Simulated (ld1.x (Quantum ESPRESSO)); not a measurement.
**An ultrasoft potential for tellurium, from input to tests**

Task: generate the file, and judge it by its errors in other configurations, its logarithmic derivatives, its ghosts and its cutoff.

Program: ld1.x (Quantum ESPRESSO) 7.5. Reference atom: LDA (PW92), scalar-relativistic, spherical and spin-unpolarised. All values are calculated.

### Step 1. The design

Typed settings, in words:

| Property | Result |
| --- | --- |
| element | tellurium (Te, Z = 52) |
| type | ultrasoft |
| frozen core | [Kr] |
| valence charge | 16 |
| reference configuration | 4d10 5s2 5p4 |
| partial waves | 5s (bound): rcut 1.40, rcutus 1.85 bohr; 5s channel at -0.6 Ry: rcut 1.40, rcutus 1.85 bohr; 5p (bound): rcut 2.00, rcutus 2.30 bohr; 5p channel at 4.2 Ry: rcut 2.00, rcutus 2.30 bohr; 4d (bound): rcut 1.05, rcutus 1.25 bohr; 4d channel at 1.45 Ry: rcut 1.05, rcutus 1.25 bohr |
| local potential | all-electron potential smoothed inside 1.75 bohr (lloc = -1) |
| core correction | not asked for |
| augmentation charge | built from norm-conserving waves at rcut, not smoothed further |

The outer shells as boxes (Hund's rule for the drawing; the calculation is spin-unpolarised):

```
[Kr] core
4d [↑↓][↑↓][↑↓][↑↓][↑↓]
5s [↑↓]
5p [↑↓][↑ ][↑ ]
```

The nodes and maxima of the atom's own shells, from an earlier all-electron run, set the scale for the radii.

All-electron outer shells of the reference configuration (LDA (PW92), scalar-relativistic, ld1.x):

```json
{"shell": "4s", "level (eV)": "-163.99", "outermost node (bohr)": "0.38", "outermost maximum (bohr)": "0.70"}
{"shell": "4p", "level (eV)": "-114.20", "outermost node (bohr)": "0.38", "outermost maximum (bohr)": "0.74"}
{"shell": "4d", "level (eV)": "-41.70", "outermost node (bohr)": "0.36", "outermost maximum (bohr)": "0.81"}
{"shell": "5s", "level (eV)": "-15.36", "outermost node (bohr)": "0.91", "outermost maximum (bohr)": "1.77"}
{"shell": "5p", "level (eV)": "-6.11", "outermost node (bohr)": "1.00", "outermost maximum (bohr)": "2.17"}
```

### Step 2. Generation

Te.in reads:

```
 &input
   title='Te', zed=52., rel=1, dft='PW', iswitch=3,
   config='[Kr] 4d10 5s2 5p4',
   nld=3, rlderiv=2.50, eminld=-5.0, emaxld=5.0, deld=0.02
 /
 &inputp
   pseudotype=3, tm=.true., lloc=-1, rcloc=1.75,
   nlcc=.false.,
   file_pseudopw='Te.UPF', file_wfcaegen='ae.wfc', file_wfcncgen='nc.wfc', file_beta='beta', file_chi='chi', file_wfcusgen='us.wfc'
 /
6
5S  1  0   2.00   0.00  1.40  1.85  0.0
5S  1  0   0.00  -0.60  1.40  1.85  0.0
5P  2  1   4.00   0.00  2.00  2.30  0.0
5P  2  1   0.00   4.20  2.00  2.30  0.0
4D  3  2  10.00   0.00  1.05  1.25  0.0
4D  3  2   0.00   1.45  1.05  1.25  0.0
 &test
   configts(1)='4d10 5s2 5p4'
 /
```

Run with:

```
$ ld1.x < Te.in > Te.out
```

What the program wrote to Te.out (without the banner and most projector matrices):

```text
     Program LD1 v.7.5
     --------------------------- All-electron run ----------------------------

     Te
     scalar relativistic calculation

     atomic number is 52.00
     dft =PW   lsd =0 sic =0 latt =0  beta=0.20 tr2=1.0E-14
     Exchange-correlation= PW
                           (   1   4   0   0   0   0   0)
     mesh =1245 r(mesh) =  99.36066 a.u. xmin = -7.00 dx = 0.01250
     1 Ry =  13.60569312 eV, c = 137.03599908

     n l     nl                  e(Ry)          e(Ha)          e(eV)
     1 0     1S 1( 2.00)     -2322.0749     -1161.0374    -31593.4379
     2 0     2S 1( 2.00)      -356.1607      -178.0804     -4845.8134
     2 1     2P 1( 6.00)      -319.9065      -159.9533     -4352.5498
     3 0     3S 1( 2.00)       -70.8393       -35.4197      -963.8184
     3 1     3P 1( 6.00)       -59.0535       -29.5268      -803.4642
     4 0     4S 1( 2.00)       -12.0534        -6.0267      -163.9953
     4 1     4P 1( 6.00)        -8.3933        -4.1967      -114.1969
     3 2     3D 1(10.00)       -41.1810       -20.5905      -560.2962
     4 2     4D 1(10.00)        -3.0649        -1.5325       -41.7006
     5 0     5S 1( 2.00)        -1.1288        -0.5644       -15.3576
     5 1     5P 1( 4.00)        -0.4492        -0.2246        -6.1111

     final scf error:  9.6E-15 reached in  36 iterations

     Etot =  -13577.696645 Ry,   -6788.848323 Ha, -184733.973871 eV

     Ekin =   14222.642565 Ry,    7111.321283 Ha,  193508.910144 eV
     Encl =  -32856.295653 Ry,  -16428.147827 Ha, -447032.675818 eV
     Eh   =    5395.634599 Ry,    2697.817299 Ha,   73411.348555 eV
     Exc  =    -339.678156 Ry,    -169.839078 Ha,   -4621.556751 eV

     normalization and overlap integrals

     s(1S/1S) =  1.000000  <r> =   0.0278  <r2> =    0.0010  r(max) =   0.0181
     s(2S/2S) =  1.000000  <r> =   0.1200  <r2> =    0.0170  r(max) =   0.1014
     s(2P/2P) =  1.000000  <r> =   0.1048  <r2> =    0.0134  r(max) =   0.0810
     s(3S/3S) =  1.000000  <r> =   0.3226  <r2> =    0.1190  r(max) =   0.2934
     s(3P/3P) =  1.000000  <r> =   0.3206  <r2> =    0.1192  r(max) =   0.2861
     s(4S/4S) =  1.000000  <r> =   0.7647  <r2> =    0.6613  r(max) =   0.7038
     s(4P/4P) =  1.000000  <r> =   0.8213  <r2> =    0.7700  r(max) =   0.7399
     s(3D/3D) =  1.000000  <r> =   0.2970  <r2> =    0.1045  r(max) =   0.2372
     s(4D/4D) =  1.000000  <r> =   0.9732  <r2> =    1.1146  r(max) =   0.8076
     s(5S/5S) =  1.000000  <r> =   2.0760  <r2> =    4.9007  r(max) =   1.7749
     s(5P/5P) =  1.000000  <r> =   2.6628  <r2> =    8.2316  r(max) =   2.1679

     ------------------------ End of All-electron run ------------------------

     --------------------- Generating US pseudopotential ---------------------

      Generating local potential from pseudized AE potential:
      Matching radius rcloc =   1.7500

      Local pseudo, rcloc= 1.731 Estimated cut-off energy=     8.33 Ry

      Wfc   5S  rcut= 1.417  Using Troullier-Martins method
      Wfc-us  5S rcutus= 1.866  Estimated cut-off energy=    13.01 Ry

      Wfc   5S  rcut= 1.417  Using Troullier-Martins method
      Wfc-us  5S rcutus= 1.866  Estimated cut-off energy=    13.81 Ry

      Wfc   5P  rcut= 2.011  Using Troullier-Martins method
      Wfc-us  5P rcutus= 2.279  Estimated cut-off energy=    14.58 Ry
     Message from routine find_coeff:
     giving up minimization, the error is still 0.2289E+03

      Wfc   5P  rcut= 2.011  Using Troullier-Martins method
      Wfc-us  5P rcutus= 2.279  Estimated cut-off energy=    28.39 Ry

      Wfc   4D  rcut= 1.050  Using Troullier-Martins method
      Wfc-us  4D rcutus= 1.251  Estimated cut-off energy=    75.16 Ry

      Wfc   4D  rcut= 1.050  Using Troullier-Martins method
      Wfc-us  4D rcutus= 1.251  Estimated cut-off energy=   118.03 Ry

     ------------------- End of pseudopotential generation -------------------

     [... the all-electron block is printed once more ...]


     Computing logarithmic derivative in   2.50309
     Computing logarithmic derivative in   2.50309
     Computing the partial wave expansion
     R is outside the sphere for l=    0 j= 0.00
     R is outside the sphere for l=    0 j= 0.00
     R is outside the sphere for l=    1 j= 0.00
     R is outside the sphere for l=    1 j= 0.00
     R is outside the sphere for l=    2 j= 0.00
     R is outside the sphere for l=    2 j= 0.00

     ---------------------- Testing the pseudopotential ----------------------

     Te
     scalar relativistic calculation

     atomic number is 52.00   valence charge is 16.00
     dft =PW   lsd =0 sic =0 latt =0  beta=0.20 tr2=1.0E-14
     mesh =1245 r(mesh) =  99.36066 xmin = -7.00 dx = 0.01250

     n l     nl             e AE (Ry)        e PS (Ry)    De AE-PS (Ry)
     3 2     4D   1(10.00)       -3.06494       -3.06494        0.00000
     1 0     5S   1( 2.00)       -1.12876       -1.12877        0.00000
     2 1     5P   1( 4.00)       -0.44916       -0.44916        0.00000

     eps = 7.4E-16  iter =  4

     Etot =  -13577.696645 Ry,   -6788.848323 Ha, -184733.973871 eV
     Etotps =  -188.954369 Ry,     -94.477184 Ha,   -2570.855157 eV

     Ekin =     101.600664 Ry,      50.800332 Ha,    1382.347458 eV
     Encl =    -401.041440 Ry,    -200.520720 Ha,   -5456.446765 eV
     Ehrt =     160.352330 Ry,      80.176165 Ha,    2181.704593 eV
     Ecxc =     -19.518685 Ry,      -9.759342 Ha,    -265.565236 eV
     Epseu=     -30.347238 Ry,     -15.173619 Ha,    -412.895207 eV

     ---------------------- End of pseudopotential test ----------------------
```

Wall time 1.9 s (1 thread of Neoverse-V2, shared host). (Generation and the later configuration tests together.)

Partial waves on a coarse radial grid (AE all-electron, PS pseudo):

```
r (bohr)    5s AE   5s PS
   0.115  -0.0970  0.0571
   0.230   0.2641  0.1150
   0.345   0.0702  0.1745
   0.460  -0.2494  0.2360
   0.575  -0.3993  0.2996
   0.690  -0.3582  0.3650
   0.805  -0.1974  0.4315
   0.920   0.0112  0.4977
   1.035   0.2200  0.5621
   1.150   0.4032  0.6228
   1.265   0.5504  0.6777
   1.380   0.6598  0.7247
   1.495   0.7343  0.7618
   1.610   0.7789  0.7874
   1.725   0.7988  0.8001
   1.840   0.7992  0.7992
   1.955   0.7847  0.7847
   2.070   0.7591  0.7591
   2.185   0.7258  0.7258
   2.300   0.6874  0.6874
   2.415   0.6459  0.6459
   2.530   0.6029  0.6029
   2.645   0.5596  0.5596
   2.760   0.5170  0.5170
   2.875   0.4757  0.4757
   2.990   0.4362  0.4362
```

### Step 3. Testing the new file in other configurations

Te.test.in reads:

```
 &input
   title='Te', zed=52., rel=1, dft='PW', iswitch=2,
   config='[Kr] 4d10 5s2 5p4'
 /
 &test
   file_pseudo='Te.UPF', nconf=10,
   configts(1)='4d10 5s2 5p4',
   configts(2)='4d10 5s2 5p3',
   configts(3)='4d10 5s2 5p2',
   configts(4)='4d10 5s2 5p1',
   configts(5)='4d10 5s0 5p6',
   configts(6)='4d10 5s2 5p3.5',
   configts(7)='4d10 5s2 5p4.3',
   configts(8)='4d9 5s2 5p5',
   configts(9)='4d10 5s2 5p4', lsdts(9)=1,
   configts(10)='4d10 5s2 5p3', lsdts(10)=1
 /
```

Run with:

```
$ ld1.x < Te.test.in > Te.test.out
```

Te.test.out, the pseudopotential blocks:

```text
     ---------------------- Testing the pseudopotential ----------------------

     Te
     scalar relativistic calculation

     atomic number is 52.00   valence charge is 16.00
     dft =PW   lsd =0 sic =0 latt =0  beta=0.20 tr2=1.0E-14
     mesh =1245 r(mesh) =  99.36066 xmin = -7.00 dx = 0.01250

     n l     nl             e AE (Ry)        e PS (Ry)    De AE-PS (Ry)
     3 2     4D   1(10.00)       -3.06494       -3.06494        0.00000
     1 0     5S   1( 2.00)       -1.12876       -1.12877        0.00000
     2 1     5P   1( 4.00)       -0.44916       -0.44916        0.00000

     eps = 7.5E-16  iter =  4

     Etot =  -13577.696645 Ry,   -6788.848323 Ha, -184733.973871 eV
     Etotps =  -188.954369 Ry,     -94.477184 Ha,   -2570.855157 eV

     Ekin =     101.600664 Ry,      50.800332 Ha,    1382.347458 eV
     Encl =    -401.041440 Ry,    -200.520720 Ha,   -5456.446765 eV
     Ehrt =     160.352330 Ry,      80.176165 Ha,    2181.704593 eV
     Ecxc =     -19.518685 Ry,      -9.759342 Ha,    -265.565236 eV
     Epseu=     -30.347238 Ry,     -15.173619 Ha,    -412.895207 eV

     ---------------------- End of pseudopotential test ----------------------

     ---------------------- Testing the pseudopotential ----------------------

     Te
     [...]
     n l     nl             e AE (Ry)        e PS (Ry)    De AE-PS (Ry)
     3 2     4D   1(10.00)       -3.73006       -3.73413        0.00408
     1 0     5S   1( 2.00)       -1.74434       -1.74793        0.00359
     2 1     5P   1( 3.00)       -1.02096       -1.02328        0.00231

     eps = 1.1E-15  iter =  8

     Etot =  -13576.968285 Ry,   -6788.484143 Ha, -184724.064028 eV
     Etotps =  -188.224620 Ry,     -94.112310 Ha,   -2560.926416 eV
     dEtot_ae =       0.728360 Ry
     dEtot_ps =       0.729749 Ry,   Delta E=      -0.001389 Ry

     [...]
     ---------------------- End of pseudopotential test ----------------------

     ---------------------- Testing the pseudopotential ----------------------

     Te
     [...]
     n l     nl             e AE (Ry)        e PS (Ry)    De AE-PS (Ry)
     3 2     4D   1(10.00)       -4.48991       -4.49398        0.00407
     1 0     5S   1( 2.00)       -2.43060       -2.43698        0.00638  !
     2 1     5P   1( 2.00)       -1.66013       -1.66321        0.00308

     eps = 1.7E-15  iter =  9

     Etot =  -13575.632948 Ry,   -6787.816474 Ha, -184705.895845 eV
     Etotps =  -186.885904 Ry,     -93.442952 Ha,   -2542.712256 eV
     dEtot_ae =       2.063697 Ry
     dEtot_ps =       2.068465 Ry,   Delta E=      -0.004768 Ry

     [...]
     ---------------------- End of pseudopotential test ----------------------

     ---------------------- Testing the pseudopotential ----------------------

     Te
     [...]
     n l     nl             e AE (Ry)        e PS (Ry)    De AE-PS (Ry)
     3 2     4D   1(10.00)       -5.32643       -5.32074       -0.00568  !
     1 0     5S   1( 2.00)       -3.17060       -3.17550        0.00490
     2 1     5P   1( 1.00)       -2.35084       -2.34900       -0.00184

     eps = 3.2E-15  iter = 15

     Etot =  -13573.631776 Ry,   -6786.815888 Ha, -184678.668514 eV
     Etotps =  -184.882904 Ry,     -92.441452 Ha,   -2515.460054 eV
     dEtot_ae =       4.064869 Ry
     dEtot_ps =       4.071465 Ry,   Delta E=      -0.006596 Ry

     [...]
     ---------------------- End of pseudopotential test ----------------------

     ---------------------- Testing the pseudopotential ----------------------

     Te
     [...]
     n l     nl             e AE (Ry)        e PS (Ry)    De AE-PS (Ry)
     3 2     4D   1(10.00)       -3.25655       -3.28860        0.03205  !
     1 0     5S   1( 0.00)       -1.23695       -1.24369        0.00674  !
     2 1     5P   1( 6.00)       -0.52648       -0.52958        0.00310

     eps = 7.6E-16  iter = 12

     Etot =  -13576.305954 Ry,   -6788.152977 Ha, -184715.052558 eV
     Etotps =  -187.560242 Ry,     -93.780121 Ha,   -2551.887099 eV
     dEtot_ae =       1.390691 Ry
     dEtot_ps =       1.394127 Ry,   Delta E=      -0.003436 Ry

     [...]
     ---------------------- End of pseudopotential test ----------------------

     ---------------------- Testing the pseudopotential ----------------------

     Te
     [...]
     n l     nl             e AE (Ry)        e PS (Ry)    De AE-PS (Ry)
     3 2     4D   1(10.00)       -3.38405       -3.38626        0.00221
     1 0     5S   1( 2.00)       -1.42623       -1.42793        0.00170
     2 1     5P   1( 3.50)       -0.72531       -0.72644        0.00113

     eps = 9.7E-17  iter = 11

     Etot =  -13577.403996 Ry,   -6788.701998 Ha, -184729.992182 eV
     Etotps =  -188.661337 Ry,     -94.330669 Ha,   -2566.868260 eV
     dEtot_ae =       0.292649 Ry
     dEtot_ps =       0.293032 Ry,   Delta E=      -0.000383 Ry

     [...]
     ---------------------- End of pseudopotential test ----------------------

     ---------------------- Testing the pseudopotential ----------------------

     Te
     [...]
     n l     nl             e AE (Ry)        e PS (Ry)    De AE-PS (Ry)
     3 2     4D   1(10.00)       -2.88848       -2.88724       -0.00124
     1 0     5S   1( 2.00)       -0.96215       -0.96137       -0.00078
     2 1     5P   1( 4.30)       -0.29455       -0.29404       -0.00051

     eps = 7.6E-15  iter = 16

     Etot =  -13577.807945 Ry,   -6788.903973 Ha, -184735.488183 eV
     Etotps =  -189.065631 Ry,     -94.532816 Ha,   -2572.368961 eV
     dEtot_ae =      -0.111300 Ry
     dEtot_ps =      -0.111263 Ry,   Delta E=      -0.000037 Ry

     [...]
     ---------------------- End of pseudopotential test ----------------------

     ---------------------- Testing the pseudopotential ----------------------

     Te
     [...]
     n l     nl             e AE (Ry)        e PS (Ry)    De AE-PS (Ry)
     3 2     4D   1( 9.00)       -3.52222       -3.59070        0.06848  !
     1 0     5S   1( 2.00)       -1.26295       -1.28299        0.02005  !
     2 1     5P   1( 5.00)       -0.52620       -0.52945        0.00325

     eps = 2.0E-15  iter = 12

     Etot =  -13574.891836 Ry,   -6787.445918 Ha, -184695.812497 eV
     Etotps =  -186.117498 Ry,     -93.058749 Ha,   -2532.257562 eV
     dEtot_ae =       2.804809 Ry
     dEtot_ps =       2.836871 Ry,   Delta E=      -0.032062 Ry

     [...]
     ---------------------- End of pseudopotential test ----------------------

     ---------------------- Testing the pseudopotential ----------------------

     Te
     [...]
     n l     nl             e AE (Ry)        e PS (Ry)    De AE-PS (Ry)
     3 2     4D   1( 5.00)       -3.06677       -3.06685        0.00007
     1 0     5S   1( 1.00)       -1.16028       -1.16110        0.00081
     2 1     5P   1( 3.00)       -0.48059       -0.48110        0.00051
     3 2     4D   2( 5.00)       -3.05075       -3.04886       -0.00190
     1 0     5S   2( 1.00)       -1.08291       -1.08084       -0.00206
     2 1     5P   2( 1.00)       -0.40448       -0.40318       -0.00129

     eps = 4.6E-17  iter = 11

     Etot =  -13577.734432 Ry,   -6788.867216 Ha, -184734.487990 eV
     Etotps =  -188.993075 Ry,     -94.496538 Ha,   -2571.381786 eV
     dEtot_ae =      -0.037787 Ry
     dEtot_ps =      -0.038706 Ry,   Delta E=       0.000919 Ry

     [...]
     ---------------------- End of pseudopotential test ----------------------

     ---------------------- Testing the pseudopotential ----------------------

     Te
     [...]
     n l     nl             e AE (Ry)        e PS (Ry)    De AE-PS (Ry)
     3 2     4D   1( 5.00)       -3.73089       -3.73353        0.00264
     1 0     5S   1( 1.00)       -1.79460       -1.79867        0.00408
     2 1     5P   1( 3.00)       -1.07238       -1.07539        0.00301
     3 2     4D   2( 5.00)       -3.70297       -3.70297       -0.00000
     1 0     5S   2( 1.00)       -1.65829       -1.65744       -0.00085
     2 1     5P   2( 0.00)       -0.93335       -0.93201       -0.00134

     eps = 7.9E-15  iter = 11

     Etot =  -13577.070532 Ry,   -6788.535266 Ha, -184725.455170 eV
     Etotps =  -188.330096 Ry,     -94.165048 Ha,   -2562.361498 eV
     dEtot_ae =       0.626113 Ry
     dEtot_ps =       0.624272 Ry,   Delta E=       0.001840 Ry

     [...]
     ---------------------- End of pseudopotential test ----------------------
```

Energies count from the reference configuration 4d10 5s2 5p4; the error is all-electron less pseudo. Spin-polarised rows fill open shells by Hund's rule and count from the unpolarised reference.

```csv
valence configuration,charge,ΔE all-electron (eV),error AE − PS (meV)
4d10 5s2 5p3,+1,9.910,-19
4d10 5s2 5p2,+2,28.078,-65
4d10 5s2 5p1,+3,55.305,-90
4d10 5s0 5p6,0,18.921,-47
4d10 5s2 5p3.5,+0.5,3.982,-5.2
4d10 5s2 5p4.3,-0.3,-1.514,-0.5
4d9 5s2 5p5,0,38.161,-436
4d10 5s2 5p4 (spin-polarised),0,-0.514,+13
4d10 5s2 5p3 (spin-polarised),+1,8.519,+25
```

### Step 4. Does it scatter like the atom?

Taken from the files of the generation run. The phase is arctan(r·u′/u) with u = r·R, unwrapped, with energies in Ry. A pole is an energy at which the radial function vanishes at the test radius. The pseudo phase is shifted by a multiple of π to meet the all-electron one at the reference energy. Levels narrower than the energy grid can be missing from the poles. Left out: p, where the overlap operator is not positive , so their phases aren't trusted. The last column is the largest difference on the grid between −1 and +1 Ry.

```tsv
channel	radius (bohr)	reference (Ry)	poles AE	poles PS	window around the reference with phases within 0.05 rad (Ry)	largest difference near zero (rad)
s	2.50	-1.13	0.10	0.09, 0.75	below 0.7	3.138
d	2.50	-3.06	-3.02, 3.91	-3.02, 3.64	below 4.6	0.013
```

Phases (rad) along the scan:

```
E (Ry)    s AE    s PS    d AE    d PS
 -5.00   1.356   1.356   1.385   1.385
 -4.48   1.336   1.336   1.372   1.372
 -3.96   1.310   1.310   1.352   1.352
 -3.44   1.271   1.271   1.305   1.305
 -2.92   1.209   1.209  -1.698  -1.697
 -2.40   1.088   1.088  -1.794  -1.793
 -1.88   0.748   0.748  -1.833  -1.832
 -1.36  -0.499  -0.499  -1.877  -1.876
 -0.84  -1.277  -1.277  -1.938  -1.936
 -0.32  -1.489  -1.489  -2.037  -2.034
  0.20  -1.587  -1.587  -2.231  -2.225
  0.72  -1.651  -1.672  -2.717  -2.704
  1.24  -1.705  -4.845  -3.681  -3.678
  1.76  -1.761  -4.901  -4.251  -4.261
  2.28  -1.831  -4.970  -4.475  -4.487
  2.80  -1.935  -5.073  -4.587  -4.602
  3.32  -2.128  -5.263  -4.657  -4.676
  3.84  -2.595  -5.726  -4.707  -4.734
  4.36  -3.548  -6.688  -4.748  -4.788
  4.88  -4.145  -7.292  -4.786  -4.853
```

### Step 5. Plane-wave convergence, by spherical Bessel functions

This step uses the generator's waves and projectors in a separate script. Basis: spherical Bessel functions vanishing at 20 bohr, q² up to the cutoff; potential fixed at the reference.

No cutoffs are read. The overlap operator is not positive in p (lowest eigenvalue -0.114), so the test is not defined there. The ghost test is not conclusive.

### Step 6. Outcome

| quantity | value |
| --- | --- |
| cutoffs | not determined |
| bound ghosts | not determined |
| largest test error (AE − PS), unpolarised tests | -436 meV, for 4d9 5s2 5p5 |
| largest phase difference near zero energy, channels read | 3.138 rad |
| lowest eigenvalue of the overlap (Bessel basis) | -0.114 (p) |

**Reading.** The overlap operator is not positive definite in p, so a plane-wave run would break down once the basis is large enough. By total energies transferability is poor: the largest error is 436 meV on 38.2 eV, for 4d9 5s2 5p5. No cutoffs are read. Ghosts could not be judged. Near zero energy the largest phase difference among the channels read is 3.14 rad, in the s channel. A step near π is an extra or missing state, not a misfit of shape. The pseudo curves have a pole with no partner nearby in the atom's: s at 0.75 Ry. At positive energy that is a spurious or a displaced resonance.
